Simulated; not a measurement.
Debugging a comparison of dispersion corrections of C3H9BN, SMILES [CH2]CCBN (unnamed code through its Python package).

`c3h9bn_disp.py`
```python
"""Dispersion corrections for C3H9BN."""

from dataclasses import dataclass

import dft as az
from ase import Atoms


@dataclass(frozen=True)
class Options:
    basis: str = "def2-SVP"


settings = Options()

atoms = Atoms(["C", "C", "C", "B", "N", "H", "H", "H", "H", "H", "H", "H", "H", "H"], positions=[
    (-1.9594, 0.912, -0.2341),
    (-1.4137, -0.3488, 0.4324),
    (-0.0236, -0.7359, -0.0912),
    (1.131, 0.2475, 0.4219),
    (2.5811, 0.0221, 0.0136),
    (-2.0237, 0.7816, -1.3353),
    (-1.3375, 1.7985, 0.0103),
    (-2.1178, -1.1811, 0.219),
    (-1.3895, -0.206, 1.5348),
    (-0.0248, -0.7512, -1.2021),
    (0.2202, -1.7592, 0.2649),
    (0.8683, 1.1502, 1.1387),
    (2.8757, 0.8623, -0.5325),
    (2.6137, -0.7921, -0.6404),
])
c3h9bn = az.Crystal.molecule_from_ase(atoms)

setup = c3h9bn.basis(gaussian=settings.basis).spin("collinear", total=1)
for name in ["b3lyp", "revpbe"]:
    for correction in ("d3bj", "d4"):
        r = setup.functional(name, dispersion=correction).run(threads=1).report
        print(f"{name:8s} {correction:5s} total {r['free_energy_ev']:.5f} eV, of which dispersion {1000 * r['dispersion']['energy']['ev']:.2f} meV")
```

```console
$ python c3h9bn_disp.py
Traceback (most recent call last):
  File "c3h9bn_disp.py", line 34, in <module>
    setup = c3h9bn.basis(gaussian=settings.basis).spin("collinear", total=1)
            ^^^^^^^^^^^^
AttributeError: 'Crystal' object has no attribute 'basis'
$ echo $?
1
```

Why does it end like this?

The fault: settings are called on the crystal, without .calculation(). The change:

```diff
--- before
+++ after
@@ -33,3 +33,3 @@
 
-setup = c3h9bn.basis(gaussian=settings.basis).spin("collinear", total=1)
+setup = c3h9bn.calculation().basis(gaussian=settings.basis).spin("collinear", total=1)
 for name in ["b3lyp", "revpbe"]:
```

The mended script runs so:

```console
$ python c3h9bn_disp.py
b3lyp    d3bj  total -5419.39910 eV, of which dispersion -447.31 meV
b3lyp    d4    total -5419.33184 eV, of which dispersion -380.05 meV
revpbe   d3bj  total -5417.76787 eV, of which dispersion -687.89 meV
revpbe   d4    total -5417.89637 eV, of which dispersion -816.39 meV
```

Total energies depend on the basis set; only differences at equal settings carry meaning. The geometry is a force-field or estimated start, not a minimum of this method, and the basis set is short of its limit. D4 holds the three-body term, and d3bj doesn't. The run takes the species as open-shell (spin multiplicity 2), which needn't be its ground state. b3lyp holds the VWN-RPA fit, as in Gaussian; the form of ORCA and Turbomole is b3lyp5. Hardware and time: 26 s on 1 thread of Arm Neoverse V2, on a shared host, peak memory 0.38 GiB.
